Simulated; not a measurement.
# AlB3Sb4: what a guessed cell relaxes into

Aim: relax a trial structure of AlB3Sb4 and see where it ends.

Program: an electronic-structure code. Level of theory: DFT PBE, scalar-relativistic, plane waves, PAW. These are calculated values, not measurements.

## (1) The system as given

Symmetry: P-4m2, No. 115, tetragonal system. Conventional cell: a = 3.832 Å, b = 3.832 Å, c = 10.839 Å, α = 90.00°, β = 90.00°, γ = 90.00°. Al (site symmetry -4m2) has 4 Sb at 2.35 Å as nearest neighbours. Around B (site symmetry 2mm) lie 4 Sb at 2.35 Å. B (site symmetry -4m2) has 4 Sb at 2.35 Å as nearest neighbours. Sb (site symmetry 2mm) has 2 Al at 2.35 Å and 2 B at 2.35 Å as nearest neighbours. Sb (site symmetry 2mm) is surrounded by 4 B at 2.35 Å.

Structure file:

```cif
data_structure
_symmetry_space_group_name_H-M 'P 1'
_symmetry_Int_Tables_number 1
_cell_length_a 3.8320
_cell_length_b 3.8320
_cell_length_c 10.8385
_cell_angle_alpha 90.000
_cell_angle_beta 90.000
_cell_angle_gamma 90.000
_cell_volume 159.16
loop_
_atom_site_label
_atom_site_type_symbol
_atom_site_fract_x
_atom_site_fract_y
_atom_site_fract_z
_atom_site_occupancy
Al1 Al 0.00000 0.00000 0.00000 1
B1 B 0.50000 0.50000 0.25000 1
B2 B 0.00000 0.00000 0.50000 1
B3 B 0.50000 0.50000 0.75000 1
Sb1 Sb 0.50000 0.00000 0.87500 1
Sb2 Sb 0.00000 0.50000 0.12500 1
Sb3 Sb 0.50000 0.00000 0.37500 1
Sb4 Sb 0.00000 0.50000 0.62500 1
```

The start is an ordering of an alloy on its end members' structure types: elements ordered on the sites of the AlSb type, B/Al on Al (P-4m2, No. 115).

## (2) A first look at the guess

input.yaml reads:

```yaml
crystal:
  lattice:
    - [3.83200421, 0.0, 0.0]
    - [0.0, 3.83200421, 0.0]
    - [0.0, 0.0, 10.83854465]
  atoms:
    - { symbol: Al, position: [0.0, 0.0, 0.0] }
    - { symbol: B, position: [0.5, 0.5, 0.25] }
    - { symbol: B, position: [0.0, 0.0, 0.5] }
    - { symbol: B, position: [0.5, 0.5, 0.75] }
    - { symbol: Sb, position: [0.5, 0.0, 0.875] }
    - { symbol: Sb, position: [0.0, 0.5, 0.125] }
    - { symbol: Sb, position: [0.5, 0.0, 0.375] }
    - { symbol: Sb, position: [0.0, 0.5, 0.625] }
basis:
  ecutwfc: 420
kpoints:
  mp_grid: { grid: [4, 4, 2] }
hamiltonian:
  xc: pbe
scf:
  occupations: { method: gaussian, width: 0.1 }
  lower_state_search: "off"
output:
  forces: true
  stress: true
  eigenvalues: true
```

Run with:

```
$ dft run input.yaml --threads 1 --pin off --max-ram 2560MiB --backend cpu --events-out ev --progress --plain --runs-dir out
```

Standard output, cut to the lines that bear on the results:

```text
[...]
SCF converged after 8 iterations
Free energy (F): -26938.472420 eV
[...]
E sigma→0 (E₀):  -26938.471650 eV
Entropy (-TS):   -0.001541 eV (-0.193 meV/atom)
Fermi energy:    9.912747 eV
[...]
--- Forces (eV/Å), atoms counted from 1 ---
  atom   1  Al    -0.00000000     0.00000000     0.00000000
  atom   2  B     -0.00000000    -0.00000000     0.32054335
  atom   3  B     -0.00000000     0.00000000     0.00000000
  atom   4  B     -0.00000000     0.00000000    -0.32054335
  atom   5  Sb     0.00000000    -0.00000000    -4.45118480
  atom   6  Sb    -0.00000000     0.00000000     4.45118480
  atom   7  Sb     0.00000000     0.00000000     0.04242626
  atom   8  Sb     0.00000000    -0.00000000    -0.04242626
[...]
--- Stress (GPa, compression-positive) ---
        8.701143       0.000000       0.000000
        0.000000       8.701143       0.000000
        0.000000       0.000000       6.704767
  P = ⅓ Tr σ = 8.0357 GPa (80.357 kbar)
--- Band table (eV; the first three rows and the last of 12) ---
[...]
```

Run time: 3.7 s. Hardware: 1 thread of Intel Xeon 6975P-C (Granite Rapids), shared host; peak memory 0.41 GiB.

From the probe: pressure 8.0 GPa, largest force 4.45 eV/Å, gap on this mesh 0.22 eV. A cheap, loose relaxation comes first.

(Part 1 of 3 ends here.)
